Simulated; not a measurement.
# Sb3O: a trial structure relaxed

Where does Sb3O go from the start given, K3N type (P6_3/mcm, No. 193)?

Method: DFT PBE, scalar-relativistic, plane waves, PAW.

1 further run of the same task is left out (it didn't finish).

## Step 1: The starting structure

The structure is hexagonal, space group P6_3/mcm (No. 193). Conventional cell: a = 6.629 Å, b = 6.629 Å, c = 6.454 Å, α = 90.00°, β = 90.00°, γ = 120.00°. Sb (site symmetry m2m) has 2 O at 2.36 Å as nearest neighbours. O (site symmetry -3m) is surrounded by 6 Sb at 2.36 Å.

Coordinates:

```cif
data_structure
_symmetry_space_group_name_H-M 'P6_3/mcm'
_symmetry_Int_Tables_number 193
_cell_length_a 6.6289
_cell_length_b 6.6289
_cell_length_c 6.4537
_cell_angle_alpha 90.000
_cell_angle_beta 90.000
_cell_angle_gamma 120.000
_cell_volume 245.59
loop_
_atom_site_label
_atom_site_type_symbol
_atom_site_symmetry_multiplicity
_atom_site_Wyckoff_symbol
_atom_site_fract_x
_atom_site_fract_y
_atom_site_fract_z
_atom_site_occupancy
Sb1 Sb 6 g 0.26000 0.00000 0.25000 1
O1 O 2 b 0.00000 0.00000 0.00000 1
```

## Step 2: Quick check of gap, pressure and forces

Contents of input.yaml:

```yaml
crystal:
  lattice:
    - [6.6288549521, 0.0, 0.0]
    - [-3.3144274761, 5.7407567865, 0.0]
    - [0.0, 0.0, 6.4537388938]
  atoms:
    - { symbol: Sb, position: [0.26, 0.0, 0.25] }
    - { symbol: Sb, position: [0.26, 0.26, 0.75] }
    - { symbol: Sb, position: [0.0, 0.26, 0.25] }
    - { symbol: Sb, position: [0.74, 0.0, 0.75] }
    - { symbol: Sb, position: [0.74, 0.74, 0.25] }
    - { symbol: Sb, position: [0.0, 0.74, 0.75] }
    - { symbol: O, position: [0.0, 0.0, 0.0] }
    - { symbol: O, position: [0.0, 0.0, 0.5] }
basis:
  ecutwfc: 420
kpoints:
  mp_grid: { grid: [3, 3, 4] }
hamiltonian:
  xc: pbe
scf:
  occupations: { method: gaussian, width: 0.1 }
  lower_state_search: "off"
output:
  forces: true
  stress: true
  eigenvalues: true
```

Run with:

```console
dft run input.yaml --threads 1 --pin off --max-ram 2560MiB --backend cpu --events-out ev --progress --plain --runs-dir out
```

Log (excerpt; [...] marks lines left out):

```text
[...]
SCF converged after 7 iterations
Free energy (F): -40033.048034 eV
[...]
E sigma→0 (E₀):  -40033.034351 eV
Entropy (-TS):   -0.027365 eV (-3.421 meV/atom)
Fermi energy:    7.172182 eV
[...]
--- Forces (eV/Å), atoms counted from 1 ---
  atom   1  Sb     1.11331551     0.00000000     0.00000000
  atom   2  Sb     0.55665776     0.96415952    -0.00000000
  atom   3  Sb    -0.55665776     0.96415952     0.00000000
  atom   4  Sb    -1.11331551    -0.00000000    -0.00000000
  atom   5  Sb    -0.55665776    -0.96415952     0.00000000
  atom   6  Sb     0.55665776    -0.96415952    -0.00000000
  atom   7  O     -0.00000000     0.00000000    -0.00000000
  atom   8  O      0.00000000    -0.00000000     0.00000000
[...]
--- Stress (GPa, compression-positive) ---
        1.165835       0.000000      -0.000000
        0.000000       1.165835      -0.000000
       -0.000000      -0.000000       6.398150
  P = ⅓ Tr σ = 2.9099 GPa (29.099 kbar)
--- Band table (eV; the first three rows and the last of 9) ---
[...]
```

Wall time 3.9 s (1 thread of Intel Xeon 6975P-C (Granite Rapids), shared host); peak memory 0.52 GiB.

From the probe: pressure 2.9 GPa, largest force 1.11 eV/Å, gap on this mesh none (metal). Stress or forces are large, so a loose relaxation on a coarse mesh comes first.

(Part 1 of 3 ends here.)
